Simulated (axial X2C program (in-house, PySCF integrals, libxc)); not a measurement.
# All-electron X2C curves of BiTi⁺ in a model world with the speed of light multiplied by 4

What are the state, bond length, wavenumber and bond energy of BiTi⁺, and what does spin–orbit coupling change?

Method: all-electron X2C, Bi dyall-v2z, Ti dyall-v2z; program: an in-house X2C program for linear molecules on PySCF integrals.

All values are calculated.

## 1. The job

task.json

```json
{"zs": [83, 22], "q": 1, "bas": ["dyall-v2z", "dyall-v2z"], "levels": ["PBE0", "HF", "BP86", "PW91"], "cc": false, "r0": 2.87, "npts": 10, "nst": 2, "ntry": 6, "opt": {"cfac": 4}}
```

Keys: zs atomic numbers; q charge; bas basis sets; levels methods (HF also brings MP2); cc coupled cluster on or off; r0 starting distance in Å; npts points asked for on the curve; nst determinants followed; ntry starts of the search; cfac factor on the speed of light (100 gives the non-relativistic limit).

Launch:

```sh
$ python so2c.py task.json out
```

Spin-free means the one-electron spin-free X2C Hamiltonian; two-component (2c) means X2C with spin–orbit coupling and atomic mean-field two-electron Coulomb and Gaunt terms; the speed of light was multiplied by 4, so these are model numbers, not those of the real molecule. Basis: Bi dyall-v2z contracted to [9s10p8d4f], Ti dyall-v2z contracted to [7s7p5d2f]; Gaussian nuclei, density fitting. Masses: Bi 208.980 u, Ti 47.948 u.

Notation: σ, π±, δ± give the projection m of an orbital's angular momentum (0, ±1, ±2), α and β its spin, Λ and M_S the sums; ω is the projection of a spinor's total angular momentum and Ω the sum. Logs are in hartree.

The results follow Hamiltonian by Hamiltonian and level by level.

## 2. State search with PBE0

Determinants are compared with PBE0 at 2.870 Å.

Spin-free determinants:

```tsv
ΔE (eV)	state	open shells
0.00	M_S = 2, Λ = 2	beyond closed shells: σα, π+α, π-α, δ+α
0.24	M_S = 2, Λ = 3	beyond closed shells: 2 × π+α, π-α, δ+α
0.34	M_S = 1, Λ = 1	beyond closed shells: π+α, π-α, π-β, δ+α
0.34	M_S = 1, Λ = 3	beyond closed shells: π+α, π+β, π-α, δ+α
0.35	M_S = 2, Λ = 1	beyond closed shells: π+α, 2 × π-α, δ+α
0.37	M_S = 2, Λ = 0	beyond closed shells: π+α, π-α, δ+α, δ-α
0.93	M_S = 3, Λ = 3	beyond closed shells: 2 × σα, 2 × π+α, π-α, δ+α
```

Two-component determinants:

```csv
ΔE (eV),state,open shells
0.00,Ω = 4,"excess of +ω over −ω: ω = 3/2, ω = 5/2"
0.23,Ω = 1,excess of +ω over −ω: 2 × ω = 1/2
0.25,Ω = 5,"excess of +ω over −ω: ω = -1/2, 2 × ω = 3/2, ω = 5/2"
0.34,Ω = 3,"excess of +ω over −ω: 2 × ω = -1/2, ω = 3/2, ω = 5/2"
0.36,Ω = 1,"excess of +ω over −ω: ω = -1/2, ω = 3/2"
0.36,Ω = 2,"excess of +ω over −ω: ω = -1/2, ω = 5/2"
0.37,Ω = 2,"excess of +ω over −ω: ω = 1/2, ω = 3/2"
```

## 3. PBE0, spin-free

State followed: M_S = 2, Λ = 2 (beyond closed shells: σα, π+α, π-α, δ+α). The scan is laid around 2.813 Å, a first estimate of the minimum, and this SCF restarts from the orbitals of the search.

The SCF at the reference distance of 2.813 Å:

```text
spin-free X2C-1e  PBE0
basis functions 174  fitting functions 1223  grid points 5804
iter        total energy     max residual
   1     -21023.868357509     2.56e+00
   2     -21024.026037788     5.93e-03
   3     -21024.025003875     1.43e-02
   4     -21024.026270675     2.76e-03
   5     -21024.026371289     5.26e-04
   6     -21024.026374943     1.25e-04
   7     -21024.026375245     9.26e-05
   8     -21024.026375375     1.56e-05
   9     -21024.026375389     6.44e-06
  10     -21024.026375390     2.81e-06
converged
one-electron -29644.38693847  Coulomb 8690.56089463  exact exchange -102.18613110  xc functional -311.51849734  nuclear repulsion 343.50429689
```

Along the bond, energies from the lowest point:

| R (Å) | E (eV) | μ (D) | HOMO (eV) | LUMO (eV) | iterations |
| --- | --- | --- | --- | --- | --- |
| 2.447 | 0.6924 | 7.97 | -10.89 | -8.58 | 11 |
| 2.560 | 0.2826 | 8.44 | -10.87 | -8.38 | 11 |
| 2.644 | 0.1098 | 8.78 | -10.84 | -8.24 | 11 |
| 2.729 | 0.0225 | 9.12 | -10.80 | -8.10 | 11 |
| 2.813 | 0.0000 | 9.46 | -10.75 | -7.98 | 10 |
| 2.912 | 0.0344 | 9.83 | -10.69 | -7.96 | 11 |
| 3.010 | 0.1152 | 10.18 | -10.62 | -8.04 | 10 |
| 3.136 | 0.2643 | 10.58 | -10.52 | -8.14 | 11 |
| 3.291 | 0.4847 | 11.00 | -10.39 | -8.26 | 12 |
| 3.516 | 0.8287 | 11.44 | -10.26 | -8.45 | 15 |

Dipoles are positive if Ti is the positive end and refer to the centre of mass.

Outer orbitals at the reference distance:

```json
{"symmetry": "σα", "occupied": "yes", "ε (eV)": "-18.18", "atomic character": "72% Bi s, 12% Ti p, 8% Ti s"}
{"symmetry": "σβ", "occupied": "yes", "ε (eV)": "-16.80", "atomic character": "73% Bi s, 11% Ti p, 8% Ti s"}
{"symmetry": "σα", "occupied": "yes", "ε (eV)": "-12.11", "atomic character": "74% Ti d, 19% Bi p, 4% Bi s"}
{"symmetry": "δ+α", "occupied": "yes", "ε (eV)": "-11.89", "atomic character": "100% Ti d"}
{"symmetry": "σα", "occupied": "yes", "ε (eV)": "-11.02", "atomic character": "40% Bi p, 39% Ti s, 16% Ti d"}
{"symmetry": "π+α", "occupied": "yes", "ε (eV)": "-10.97", "atomic character": "68% Bi p, 24% Ti d, 6% Ti p"}
{"symmetry": "π-α", "occupied": "yes", "ε (eV)": "-10.94", "atomic character": "72% Bi p, 21% Ti d, 6% Ti p"}
{"symmetry": "σβ", "occupied": "yes", "ε (eV)": "-10.75", "atomic character": "66% Bi p, 18% Ti s, 8% Ti d"}
{"symmetry": "π-β", "occupied": "no", "ε (eV)": "-7.98", "atomic character": "69% Bi p, 23% Ti d, 7% Ti p"}
{"symmetry": "π+β", "occupied": "no", "ε (eV)": "-7.98", "atomic character": "69% Bi p, 23% Ti d, 7% Ti p"}
{"symmetry": "δ-α", "occupied": "no", "ε (eV)": "-7.89", "atomic character": "100% Ti d"}
{"symmetry": "π+α", "occupied": "no", "ε (eV)": "-7.75", "atomic character": "78% Ti d, 19% Bi p, 3% Ti p"}
```

PBE0 fields in the half plane through the axis: z from -2.4 to 5.1 Å across, distance from the axis 0.15 to 2.25 Å upwards; Bi lies at z = 0 and Ti at z = 2.813 Å; the ELF is damped to zero where the density is low.

log10 density (e/bohr³). Ten even steps from ' ' (-4.70 ) to '@' (1.94 ):
```
  ....::::::::::::::::::::::::::::::::::......      
....::::::--------------------------::::::::....    
..::::--------======--------------------::::::....  
::::------============================----::::......
::::----====++++++++++==================----::::....
::----====++++******++++========++**++++==----::::..
::----==++++**######**++++++++++**####**++==----::..
::----==++++##%%@@%%##++++++++**##%%####++====--::::
```

ELF. Ten even steps from ' ' (0.00 ) to '@' (0.91 ):
```
      ..::--======--------------::::::..            
    ..--++**####****++++++++++==------::..          
  ..==**##%%%%####****######**==------::..          
..--**%%%%%%##**++++**##%%%%++::::::::..            
::**%%@@%%##==------==**%%%%==....====..            
--##@@@@%%==--==++==::--####::  --%%##--            
++%%@@@@##--++##**##++::****::--##@@%%##++::::..::..
++@@@@@@**--##--==--##::++**--%%@@##::@@@@##==----..
```

Re = 2.806 Å, ωe = 220.3 cm⁻¹, ωexe = 0.532 cm⁻¹, Be = 0.05491 cm⁻¹, De = 1.58 eV, μ = 9.43 D.

## 4. HF, spin-free

Output at 2.813 Å:

```text
spin-free X2C-1e  HF
basis functions 174  fitting functions 1223  grid points 5804
iter        total energy     max residual
   1     -21019.066271342     4.34e-01
   2     -21019.116278054     2.70e-02
   3     -21019.123469205     1.22e-02
   4     -21019.125467117     6.43e-03
   5     -21019.126685867     3.20e-03
   6     -21019.127120781     1.51e-03
   7     -21019.127256588     6.04e-04
   8     -21019.127287160     3.30e-04
   9     -21019.127295309     2.43e-04
  10     -21019.127300806     1.56e-04
  11     -21019.127305011     9.62e-05
  12     -21019.127307810     2.45e-05
  13     -21019.127308017     1.51e-05
  14     -21019.127308028     6.49e-06
  15     -21019.127308031     2.50e-06
  16     -21019.127308031     7.57e-07
converged
one-electron -29644.33975237  Coulomb 8690.63138241  exact exchange -408.92323496  xc functional 0.00000000  nuclear repulsion 343.50429689
```

No constants are quoted: the solution changes its character somewhere along the scan, so the fit is set aside.

## 5. BP86, spin-free

The SCF at the reference distance of 2.813 Å:

```text
spin-free X2C-1e  BP86
basis functions 174  fitting functions 1223  grid points 5804
iter        total energy     max residual
   1     -21026.144771186     1.70e-01
   2     -21026.079446064     9.91e-02
   3     -21025.544739734     3.02e-01
   4     -21026.138422103     3.34e-02
   5     -21026.129860310     5.51e-02
   6     -21026.153304127     1.22e-02
   7     -21026.154813583     1.54e-03
   8     -21026.154834459     6.27e-04
   9     -21026.154837904     5.20e-05
  10     -21026.154837931     2.13e-05
  11     -21026.154837939     1.16e-05
  12     -21026.154837941     2.54e-06
converged
one-electron -29643.37721192  Coulomb 8689.52268012  exact exchange 0.00000000  xc functional -415.80460302  nuclear repulsion 343.50429689
```

Re = 2.809 Å, ωe = 216.7 cm⁻¹, ωexe = 0.533 cm⁻¹, Be = 0.05476 cm⁻¹, De = 2.14 eV, μ = 8.06 D.

## 6. PW91, spin-free

Output at 2.813 Å:

```text
spin-free X2C-1e  PW91
basis functions 174  fitting functions 1223  grid points 5804
iter        total energy     max residual
   1     -21025.734311244     1.73e-01
   2     -21025.655677024     1.09e-01
   3     -21025.090456251     3.13e-01
   4     -21025.726557547     3.45e-02
   5     -21025.712529118     6.26e-02
   6     -21025.742637323     1.24e-02
   7     -21025.744146275     2.11e-03
   8     -21025.744193367     9.06e-04
   9     -21025.744199249     1.95e-04
  10     -21025.744199629     2.57e-05
  11     -21025.744199643     4.68e-06
  12     -21025.744199643     5.49e-07
converged
one-electron -29643.65550133  Coulomb 8689.81145920  exact exchange 0.00000000  xc functional -415.40445440  nuclear repulsion 343.50429689
```

Re = 2.806 Å, ωe = 217.8 cm⁻¹, ωexe = 0.531 cm⁻¹, Be = 0.05488 cm⁻¹, De = 2.16 eV, μ = 8.02 D.

## 7. MP2, spin-free

Correlated methods: 26 electrons correlated (frozen shells, counted by type: Bi 5 s, 4 p, 2 d, 1 f; Ti 2 s, 1 p), 182 virtual spinors in MP2.

MP2: No constants are quoted: the reference changes its character somewhere along the scan, so the fit is set aside.

## 8. A higher determinant, spin-free

State: M_S = 2, Λ = 3 (beyond closed shells: 2 × π+α, π-α, δ+α).

Output at the reference distance:

```text
spin-free X2C-1e  PBE0
basis functions 174  fitting functions 1223  grid points 5804
iter        total energy     max residual
   1     -21023.858941461     2.52e+00
   2     -21024.015934850     5.71e-03
   3     -21024.015395338     1.20e-02
   4     -21024.016136096     2.81e-03
   5     -21024.016214584     7.80e-04
   6     -21024.016220168     1.47e-04
   7     -21024.016220514     4.27e-05
   8     -21024.016220547     1.93e-05
   9     -21024.016220556     7.59e-06
  10     -21024.016220559     3.18e-06
  11     -21024.016220560     1.28e-06
converged
one-electron -29645.62018693  Coulomb 8691.84133283  exact exchange -102.19747053  xc functional -311.54419281  nuclear repulsion 343.50429689
```

| R (Å) | E above the lowest PBE0 point (eV) |
| --- | --- |
| 2.447 | 1.301 |
| 2.560 | 0.764 |
| 2.644 | 0.511 |
| 2.729 | 0.356 |
| 2.813 | 0.276 |
| 2.912 | 0.256 |
| 3.010 | 0.295 |
| 3.136 | 0.403 |
| 3.291 | 0.593 |

Re = 2.891 Å, ωe = 210.9 cm⁻¹, ωexe = 0.475 cm⁻¹, Be = 0.05171 cm⁻¹, μ = 10.34 D. Te = 0.26 eV.

## 9. The spin-free curves together

Energy (eV) of the followed determinant, spin-free, from each level's lowest point:

| R (Å) | PBE0 | HF (jumps) | MP2 (its reference jumps) | BP86 | PW91 |
| --- | --- | --- | --- | --- | --- |
| 2.447 | 0.692 | 1.275 | 0.722 | 0.691 | 0.682 |
| 2.560 | 0.283 | 0.695 | 0.311 | 0.284 | 0.279 |
| 2.644 | 0.110 | 0.406 | 0.132 | 0.112 | 0.109 |
| 2.729 | 0.023 | 0.212 | 0.034 | 0.024 | 0.023 |
| 2.813 | 0.000 | 0.091 | 0.000 | 0.000 | 0.000 |
| 2.912 | 0.034 | 0.019 | 0.024 | 0.031 | 0.033 |
| 3.010 | 0.115 | 0.000 | 0.107 | 0.108 | 0.112 |
| 3.136 | 0.264 | 0.023 | 0.290 | 0.251 | 0.257 |
| 3.291 | 0.485 | 0.083 | 0.544 | 0.464 | 0.473 |
| 3.516 | 0.829 | 0.191 | 0.856 | 0.800 | 0.815 |

## 10. PBE0, 2c

State followed: Ω = 4 (excess of +ω over −ω: ω = 3/2, ω = 5/2). The scan is laid around 2.813 Å, a first estimate of the minimum, and this SCF restarts from the orbitals of the search.

Output at 2.813 Å:

```text
two-component X2C + atomic mean field  PBE0
basis functions 174  fitting functions 1223  grid points 5804
iter        total energy     max residual
   1     -21022.741555280     2.56e+00
   2     -21022.899240086     5.90e-03
   3     -21022.898214957     1.42e-02
   4     -21022.899470678     2.77e-03
   5     -21022.899571707     5.32e-04
   6     -21022.899575409     1.28e-04
   7     -21022.899575718     9.11e-05
   8     -21022.899575847     1.66e-05
   9     -21022.899575861     6.23e-06
  10     -21022.899575863     2.72e-06
converged
one-electron -29641.62214330  Coulomb 8690.10207006  exact exchange -102.18066722  xc functional -311.50189668  nuclear repulsion 343.50429689  atomic mean-field constant -1.20123562
```

Along the bond, energies from the lowest point:

| R (Å) | E (eV) | μ (D) | HOMO (eV) | LUMO (eV) | iterations |
| --- | --- | --- | --- | --- | --- |
| 2.447 | 0.6926 | 7.97 | -10.88 | -8.60 | 14 |
| 2.560 | 0.2828 | 8.43 | -10.86 | -8.40 | 11 |
| 2.644 | 0.1099 | 8.78 | -10.83 | -8.26 | 11 |
| 2.729 | 0.0226 | 9.12 | -10.79 | -8.13 | 11 |
| 2.813 | 0.0000 | 9.45 | -10.74 | -8.01 | 10 |
| 2.912 | 0.0343 | 9.82 | -10.68 | -7.96 | 11 |
| 3.010 | 0.1150 | 10.17 | -10.61 | -8.03 | 10 |
| 3.136 | 0.2639 | 10.57 | -10.50 | -8.13 | 11 |
| 3.291 | 0.4842 | 11.00 | -10.36 | -8.25 | 13 |
| 3.516 | 0.8285 | 11.44 | -10.23 | -8.43 | 15 |

Dipoles are positive if Ti is the positive end and refer to the centre of mass.

Outer spinors at the reference distance:

```csv
ω,occupied,ε (eV),atomic character,λ mixture
1/2,yes,-18.18,"72% Bi s, 12% Ti p, 8% Ti s",100% σ
-1/2,yes,-16.80,"73% Bi s, 11% Ti p, 8% Ti s",100% σ
1/2,yes,-12.11,"74% Ti d, 19% Bi p, 4% Bi s",100% σ
5/2,yes,-11.88,100% Ti d,100% δ
1/2,yes,-11.02,"40% Bi p, 39% Ti s, 16% Ti d",100% σ
-1/2,yes,-10.97,"72% Bi p, 20% Ti d, 6% Ti p","98% π, 2% σ"
3/2,yes,-10.94,"68% Bi p, 24% Ti d, 6% Ti p",100% π
-1/2,yes,-10.74,"66% Bi p, 17% Ti s, 8% Ti d","98% σ, 2% π"
1/2,no,-8.01,"70% Bi p, 22% Ti d, 7% Ti p",100% π
-3/2,no,-7.96,"69% Bi p, 23% Ti d, 7% Ti p",100% π
-3/2,no,-7.89,100% Ti d,100% δ
3/2,no,-7.76,"77% Ti d, 19% Bi p, 3% Ti p",100% π
```

PBE0 fields in the half plane through the axis: z from -2.4 to 5.1 Å across, distance from the axis 0.15 to 2.25 Å upwards; Bi lies at z = 0 and Ti at z = 2.813 Å; the ELF is damped to zero where the density is low.

log10 density (e/bohr³). Ten even steps from ' ' (-4.70 ) to '@' (1.94 ):
```
  ....::::::::::::::::::::::::::::::::::......      
....::::::--------------------------::::::::....    
..::::--------======--------------------::::::....  
::::------============================----::::......
::::----====++++++++++==================----::::....
::----====++++******++++========++**++++==----::::..
::----==++++**######**++++++++++**####**++==----::..
::----==++++##%%@@%%##++++++++**##%%####++====--::::
```

ELF. Ten even steps from '0' (0.00 ) to '9' (0.91 ):
```
00012344433333332221000000
00135676665555543332100000
01467887766777643332100000
13688876556788522221000000
26898743334688411441000000
37998434542377203873000000
58997357675266237987522121
59996373437256389729964331
```

Re = 2.806 Å, ωe = 220.2 cm⁻¹, ωexe = 0.532 cm⁻¹, Be = 0.0549 cm⁻¹, De = 1.57 eV, μ = 9.42 D.

## 11. HF, 2c

The SCF at the reference distance of 2.813 Å:

```text
two-component X2C + atomic mean field  HF
basis functions 174  fitting functions 1223  grid points 5804
iter        total energy     max residual
   1     -21017.939680830     4.36e-01
   2     -21017.989588709     2.69e-02
   3     -21017.996770978     1.26e-02
   4     -21017.998781274     6.75e-03
   5     -21018.000020976     3.42e-03
   6     -21018.000469130     1.63e-03
   7     -21018.000610550     6.02e-04
   8     -21018.000642237     3.31e-04
   9     -21018.000650524     2.43e-04
  10     -21018.000656000     1.56e-04
  11     -21018.000660117     9.76e-05
  12     -21018.000662965     2.59e-05
  13     -21018.000663196     1.58e-05
  14     -21018.000663210     7.28e-06
  15     -21018.000663213     2.89e-06
  16     -21018.000663214     2.64e-06
converged
one-electron -29641.57190378  Coulomb 8690.16933032  exact exchange -408.90115102  xc functional 0.00000000  nuclear repulsion 343.50429689  atomic mean-field constant -1.20123562
```

No constants are quoted: the solution changes its character somewhere along the scan, so the fit is set aside.

## 12. BP86, 2c

The SCF at the reference distance of 2.813 Å:

```text
two-component X2C + atomic mean field  BP86
basis functions 174  fitting functions 1223  grid points 5804
iter        total energy     max residual
   1     -21025.017762320     1.70e-01
   2     -21024.953526483     9.87e-02
   3     -21024.009246967     3.38e-01
   4     -21025.012617841     3.72e-02
   5     -21025.026168056     9.20e-03
   6     -21025.027762299     1.95e-03
   7     -21025.027764686     1.89e-03
   8     -21025.027794851     1.21e-03
   9     -21025.027806641     4.12e-04
  10     -21025.027808619     5.14e-05
  11     -21025.027808636     3.57e-05
  12     -21025.027808650     3.65e-06
  13     -21025.027808650     6.34e-07
converged
one-electron -29640.61134379  Coulomb 8689.06266447  exact exchange 0.00000000  xc functional -415.78219060  nuclear repulsion 343.50429689  atomic mean-field constant -1.20123562
```

No constants are quoted: the solution changes its character somewhere along the scan, so the fit is set aside.

## 13. PW91, 2c

Output at 2.813 Å:

```text
two-component X2C + atomic mean field  PW91
basis functions 174  fitting functions 1223  grid points 5804
iter        total energy     max residual
   1     -21024.607302574     1.74e-01
   2     -21024.529833343     1.08e-01
   3     -21023.561608859     3.47e-01
   4     -21024.600152526     3.93e-02
   5     -21024.614933826     9.73e-03
   6     -21024.617132985     1.87e-03
   7     -21024.617115233     2.05e-03
   8     -21024.617163197     9.82e-04
   9     -21024.617167307     5.40e-04
  10     -21024.617170608     6.14e-05
  11     -21024.617170652     2.68e-05
  12     -21024.617170659     2.55e-06
  13     -21024.617170659     8.78e-07
converged
one-electron -29640.88952094  Coulomb 8689.35133928  exact exchange 0.00000000  xc functional -415.38205026  nuclear repulsion 343.50429689  atomic mean-field constant -1.20123562
```

No constants are quoted: the solution changes its character somewhere along the scan, so the fit is set aside.

## 14. Correlated methods, 2c

Correlated methods: 26 electrons correlated (frozen shells, counted by type: Bi 5 s, 4 p, 2 d, 1 f; Ti 2 s, 1 p), 182 virtual spinors in MP2.

MP2: No constants are quoted: the reference changes its character somewhere along the scan, so the fit is set aside.

## 15. A higher determinant, 2c

State: Ω = 1 (excess of +ω over −ω: 2 × ω = 1/2).

Output at the reference distance:

```text
two-component X2C + atomic mean field  PBE0
basis functions 174  fitting functions 1223  grid points 5804
iter        total energy     max residual
   1     -21022.732548621     2.52e+00
   2     -21022.889509057     5.69e-03
   3     -21022.888965802     1.20e-02
   4     -21022.889707924     2.85e-03
   5     -21022.889787500     7.83e-04
   6     -21022.889793079     1.46e-04
   7     -21022.889793426     4.26e-05
   8     -21022.889793457     1.89e-05
   9     -21022.889793466     7.43e-06
  10     -21022.889793469     3.10e-06
  11     -21022.889793469     1.27e-06
converged
one-electron -29642.86585823  Coulomb 8691.39327027  exact exchange -102.19206019  xc functional -311.52820659  nuclear repulsion 343.50429689  atomic mean-field constant -1.20123562
```

| R (Å) | E above the lowest PBE0 point (eV) |
| --- | --- |
| 2.447 | 1.291 |
| 2.560 | 0.754 |
| 2.644 | 0.501 |
| 2.729 | 0.346 |
| 2.813 | 0.266 |
| 2.912 | 0.246 |
| 3.010 | 0.284 |
| 3.136 | 0.393 |
| 3.291 | 0.584 |

Re = 2.891 Å, ωe = 210.9 cm⁻¹, ωexe = 0.473 cm⁻¹, Be = 0.05171 cm⁻¹, μ = 10.32 D. Te = 0.25 eV.

## 16. The 2c curves together

Energy (eV) of the followed determinant, 2c, from each level's lowest point:

| R (Å) | PBE0 | HF (jumps) | MP2 (its reference jumps) | BP86 (jumps) | PW91 (jumps) |
| --- | --- | --- | --- | --- | --- |
| 2.447 | 0.693 | 1.274 | 0.721 | 0.352 | 0.362 |
| 2.560 | 0.283 | 0.694 | 0.311 | 0.081 | 0.092 |
| 2.644 | 0.110 | 0.405 | 0.132 | 0.112 | 0.109 |
| 2.729 | 0.023 | 0.211 | 0.034 | 0.024 | 0.023 |
| 2.813 | 0.000 | 0.090 | 0.000 | 0.000 | 0.000 |
| 2.912 | 0.034 | 0.019 | 0.024 | 0.031 | 0.033 |
| 3.010 | 0.115 | 0.000 | 0.107 | 0.108 | 0.112 |
| 3.136 | 0.264 | 0.023 | 0.290 | 0.251 | 0.257 |
| 3.291 | 0.484 | 0.083 | 0.544 | 0.463 | 0.473 |
| 3.516 | 0.828 | 0.191 | 0.857 | 0.799 | 0.814 |

The whole job took 3.8 min on 1 thread of Arm Neoverse N1, shared host.

## 17. What came out

Lowest determinant that the search found at its distance, spin-free: M_S = 2, Λ = 2 (beyond closed shells: σα, π+α, π-α, δ+α).

Lowest determinant that the search found at its distance, 2c: Ω = 4 (excess of +ω over −ω: ω = 3/2, ω = 5/2).

```
Hamiltonian  level  Re (Å)  ωe (cm⁻¹)  De (eV)  μ (D)
  spin-free   PBE0   2.806      220.3     1.58   9.43
  spin-free   BP86   2.809      216.7     2.14   8.06
  spin-free   PW91   2.806      217.8     2.16   8.02
         2c   PBE0   2.806      220.2     1.57   9.42
```

Dipoles are positive if Ti is the positive end and refer to the centre of mass. No constants: spin-free HF (the solution changes its character somewhere along the scan, so the fit is set aside); spin-free MP2 (the reference changes its character somewhere along the scan, so the fit is set aside); 2c HF (the solution changes its character somewhere along the scan, so the fit is set aside); 2c MP2 (the reference changes its character somewhere along the scan, so the fit is set aside); 2c BP86 (the solution changes its character somewhere along the scan, so the fit is set aside); 2c PW91 (the solution changes its character somewhere along the scan, so the fit is set aside).

Time per point (s) on 1 thread of Arm Neoverse N1, shared host (2c runs); the times are rough: PBE0 1.8.

At PBE0, going from spin-free to two-component changes Re by 0 mÅ, ωe by 0.0 %; the spin-free picture holds up (part of it comes from the scalar share of the two-electron terms). It costs about 1.5 times the time. De moves by 0.00 eV; both De rest on single-determinant atoms, which can miss part of an open shell's spin–orbit lowering.

De refers to Bi + Ti+, each in the lowest determinant found, which need not be this curve's own limit. The state is a single determinant with fixed occupations, the lowest that a limited PBE0 search found. Dissociation energies refer to the lowest single-determinant-based atoms at the same level and basis. Density functionals use the spin component along the axis (collinear). With several unpaired electrons one determinant need not be a pure state. At some level an empty orbital lies below a filled one. These are model numbers, with the speed of light changed.
